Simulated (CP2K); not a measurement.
# CH3AlClF (SMILES [CH3][Al]([F])[Cl]) at GFN2-xTB

What is the vertical electron affinity of CH3AlClF at GFN2-xTB? 

The results are computed with CP2K 2026.2.

2 further runs of the same task are left out: 2 set aside as unsound or not needed.

**1. The system as given**

CH3AlClF has 7 atoms, charge 0, and is taken as a singlet. SMILES: `[CH3][Al]([F])[Cl]`. Geometry: a GFN2-xTB relaxation, a rough one for these elements and not checked as a minimum.

Bond lengths: C1–Al2 1.981 Å, Al2–F3 1.657 Å, Al2–Cl4 2.029 Å, C1–H5 1.090 Å, C1–H6 1.091 Å, C1–H7 1.091 Å. Angles: C1–Al2–F3 116.6°, C1–Al2–Cl4 127.4°, F3–Al2–Cl4 115.9°, Al2–C1–H5 112.3°, Al2–C1–H6 110.9°, Al2–C1–H7 110.9°, H5–C1–H6 108.1°, H5–C1–H7 108.1°, H6–C1–H7 106.3°.

**2. Energy and gradient at GFN2-xTB**

Contents of calc.inp:

```
&GLOBAL
    PROJECT_NAME calc
    RUN_TYPE ENERGY_FORCE
    PRINT_LEVEL MEDIUM
&END GLOBAL

&FORCE_EVAL
    METHOD Quickstep
    &DFT
        &QS
            METHOD XTB
            EPS_DEFAULT 1.0E-10
            &XTB
                GFN_TYPE TBLITE
                &TBLITE
                    METHOD GFN2
                &END TBLITE
                CHECK_ATOMIC_CHARGES F
            &END XTB
        &END QS
        ! isolated system
        &POISSON
            PERIODIC NONE
            POISSON_SOLVER ANALYTIC
        &END POISSON
        &SCF
            SCF_GUESS ATOMIC
            EPS_SCF 1.0E-07
            MAX_SCF 150
            ADDED_MOS 8
            &DIAGONALIZATION
                ALGORITHM STANDARD
            &END DIAGONALIZATION
            &MIXING
                METHOD DIRECT_P_MIXING
                ALPHA 0.4
            &END MIXING
            &SMEAR ON
                METHOD FERMI_DIRAC
                ELECTRONIC_TEMPERATURE [K] 300
            &END SMEAR
        &END SCF
        &PRINT
            &MOMENTS
                PERIODIC F
                REFERENCE COM
                MAX_MOMENT 1
            &END MOMENTS
            &MO ON
                ENERGIES T
                OCCUPATION_NUMBERS T
                NDIGITS 6
                &EACH
                    QS_SCF 0
                &END EACH
                ADD_LAST NUMERIC
            &END MO
            &HIRSHFELD OFF
            &END HIRSHFELD
        &END PRINT
    &END DFT
    &SUBSYS
        ! box in angstrom
        &CELL
            ABC 14.4 16 14
            PERIODIC NONE
        &END CELL
        &COORD
            UNIT bohr
            C     -0.2395795     1.7754166    -0.2924162
            Al     0.2917170    -1.8752508     0.3390547
            F      2.6378120    -2.6393805     2.2672745
            Cl    -1.7134525    -4.8059326    -1.1050551
            H     -1.8208078     2.1274159    -1.5652979
            H     -0.6014998     2.7832264     1.4702069
            H      1.4458106     2.6345050    -1.1137857
        &END COORD
        &TOPOLOGY
            &CENTER_COORDINATES
            &END CENTER_COORDINATES
        &END TOPOLOGY
    &END SUBSYS
    ! extra output
    &PRINT
        &FORCES ON
        &END FORCES
    &END PRINT
&END FORCE_EVAL
```

Run with:

```console
$ OMP_NUM_THREADS=1 cp2k.psmp -i calc.inp > calc.out 2>&1
```

Output, shortened:

```text
CP2K| version string:                                       CP2K version 2026.2
[...]
 GLOBAL| Method name                                                        CP2K
[...]
 GLOBAL| Run type                                                   ENERGY_FORCE
[...]
                             - Atoms:                                          7
[...]
                             - Spherical basis functions:                     29
[...]
 Number of electrons:                                                         24
[...]
  *** SCF run converged in    20 steps ***
[...]
  Fermi energy:                                                -0.28344888750820
[...]
 TB_DIPOLE| Moment [Debye]         -0.85939747       2.19317443      -0.81461364
 TB_DIPOLE| Derivative [a.u.]       0.00000000       0.00000000       0.00000000
[...]
 ENERGY| Total FORCE_EVAL ( QS ) energy [hartree]            -14.167208661848340
 FORCES| Atomic forces [hartree/bohr]
 FORCES|   Atom     x               y               z               |f|
 FORCES|      1 -1.03075712E-04  2.33644640E-04 -5.27877334E-05   2.60769947E-04
 FORCES|      2 -3.77821941E-04 -1.21753476E-04 -2.43074276E-04   4.65465822E-04
 FORCES|      3  2.47241503E-04 -5.72882232E-05  1.85669939E-04   3.14457672E-04
 FORCES|      4  1.16743353E-04  1.18637486E-04  7.24771897E-05   1.81540096E-04
 FORCES|      5  1.40344998E-04 -1.52925976E-05  7.55265738E-05   1.60108855E-04
 FORCES|      6  2.25637536E-05 -9.69495840E-05 -4.06339532E-05   1.07514943E-04
 FORCES|      7 -4.59959544E-05 -6.09982460E-05  2.82225970E-06   7.64485382E-05
 FORCES| Sum    -4.15859296E-17  7.80625564E-17 -4.68214402E-17
 FORCES| Total atomic force                                       1.00076968E-16
[...]
```

Wall time 1 s (1 thread of Intel Xeon 6975P-C (Granite Rapids), shared host); peak memory 0.18 GiB.

**3. The doublet anion**

Contents of run.inp:

```
&FORCE_EVAL
    METHOD Quickstep
    &DFT
        CHARGE -1
        MULTIPLICITY 2
        UNRESTRICTED_KOHN_SHAM T
        &QS
            METHOD XTB
            EPS_DEFAULT 1.0E-10
            &XTB
                GFN_TYPE TBLITE
                &TBLITE
                    METHOD GFN2
                &END TBLITE
                CHECK_ATOMIC_CHARGES F
            &END XTB
        &END QS
        # cluster boundary conditions
        &POISSON
            PERIODIC NONE
            POISSON_SOLVER ANALYTIC
        &END POISSON
        # SCF settings
        &SCF
            SCF_GUESS ATOMIC
            EPS_SCF 1.0E-07
            MAX_SCF 150
            ADDED_MOS 8
            &DIAGONALIZATION
                ALGORITHM STANDARD
            &END DIAGONALIZATION
            &MIXING
                METHOD DIRECT_P_MIXING
                ALPHA 0.4
            &END MIXING
            &SMEAR ON
                METHOD FERMI_DIRAC
                ELECTRONIC_TEMPERATURE [K] 300
            &END SMEAR
        &END SCF
        # extra output
        &PRINT
            &MOMENTS
                PERIODIC F
                REFERENCE COM
                MAX_MOMENT 1
            &END MOMENTS
            &MO ON
                ENERGIES T
                OCCUPATION_NUMBERS T
                NDIGITS 6
                &EACH
                    QS_SCF 0
                &END EACH
                ADD_LAST NUMERIC
            &END MO
            &HIRSHFELD OFF
            &END HIRSHFELD
        &END PRINT
    &END DFT
    # structure
    &SUBSYS
        &CELL
            ABC 14.4 16 14
            PERIODIC NONE
        &END CELL
        &COORD
            UNIT bohr
            C     -0.2395795     1.7754166    -0.2924162
            Al     0.2917170    -1.8752508     0.3390547
            F      2.6378120    -2.6393805     2.2672745
            Cl    -1.7134525    -4.8059326    -1.1050551
            H     -1.8208078     2.1274159    -1.5652979
            H     -0.6014998     2.7832264     1.4702069
            H      1.4458106     2.6345050    -1.1137857
        &END COORD
        &TOPOLOGY
            &CENTER_COORDINATES
            &END CENTER_COORDINATES
        &END TOPOLOGY
    &END SUBSYS
    # extra output
    &PRINT
        &FORCES ON
        &END FORCES
    &END PRINT
&END FORCE_EVAL
&GLOBAL
    PROJECT_NAME run
    RUN_TYPE ENERGY_FORCE
    PRINT_LEVEL MEDIUM
&END GLOBAL
```

Run with:

```console
$ OMP_NUM_THREADS=1 cp2k.psmp -i run.inp > run.out 2>&1
```

Output, shortened:

```text
CP2K| version string:                                       CP2K version 2026.2
[...]
 GLOBAL| Method name                                                        CP2K
[...]
 GLOBAL| Run type                                                   ENERGY_FORCE
[...]
                             - Atoms:                                          7
[...]
                             - Spherical basis functions:                     29
[...]
 Number of electrons:                                                         13
[...]
  *** SCF run converged in    19 steps ***
[...]
  Fermi energy:                                                -0.03486934178340
[...]
 TB_DIPOLE| Moment [Debye]         -0.46772067      -0.91818311      -0.32536581
 TB_DIPOLE| Derivative [a.u.]       0.00000000       0.00000000       0.00000000
[...]
 ENERGY| Total FORCE_EVAL ( QS ) energy [hartree]            -14.313618487543160
 FORCES| Atomic forces [hartree/bohr]
 FORCES|   Atom     x               y               z               |f|
 FORCES|      1 -1.60659391E-03  1.61766844E-02 -2.13846373E-03   1.63963194E-02
 FORCES|      2  5.67127712E-03  1.07962628E-02  3.92839854E-03   1.28122984E-02
 FORCES|      3  2.28888251E-02 -7.42447783E-03  1.88062324E-02   3.05400649E-02
 FORCES|      4 -2.34811177E-02 -3.37134805E-02 -1.69459883E-02   4.44424142E-02
 FORCES|      5 -1.68482273E-03  5.78174758E-03 -1.67808959E-03   6.25165717E-03
 FORCES|      6 -3.15947958E-03  4.32945181E-03  1.85901670E-03   5.67295401E-03
 FORCES|      7  1.37191173E-03  4.05381179E-03 -3.83110605E-03   5.74394510E-03
 FORCES| Sum     1.23599048E-16 -4.59701721E-17 -5.46437895E-17
 FORCES| Total atomic force                                       1.42744264E-16
[...]
```

Run time: 1 s. Hardware: 1 thread of Intel Xeon 6975P-C (Granite Rapids), shared host; peak memory 0.19 GiB.

**4. Summary of results**

At GFN2-xTB:

| quantity | value |
| --- | --- |
| singlet CH3AlClF: total energy | -14.16721 Eh |
| singlet CH3AlClF: dipole moment (from atomic charges alone) | 2.49 D |
| singlet CH3AlClF: HOMO energy | -11.34 eV |
| singlet CH3AlClF: LUMO energy | -6.82 eV |
| singlet CH3AlClF: HOMO–LUMO gap | 4.52 eV |
| singlet CH3AlClF: largest force on an atom | 0.024 eV/Å |
| doublet anion: total energy | -14.31362 Eh |
| doublet anion: HOMO energy (highest over α and β) | -1.16 eV |
| doublet anion: LUMO energy (lowest over α and β) | -0.74 eV |
| doublet anion: largest force on an atom | 2.285 eV/Å |
| vertical electron affinity (to the doublet anion) | 3.984 eV |

In words: At fixed nuclei the extra electron is bound by 3.98 eV (92 kcal/mol). A minimal valence basis can't be trusted even for the sign of an electron affinity. xTB total energies overstate such differences by several eV unless an empirical shift is taken off; none is applied here. The dipole (singlet CH3AlClF) comes from point charges on the atoms alone, without atomic dipoles, so it is partial.
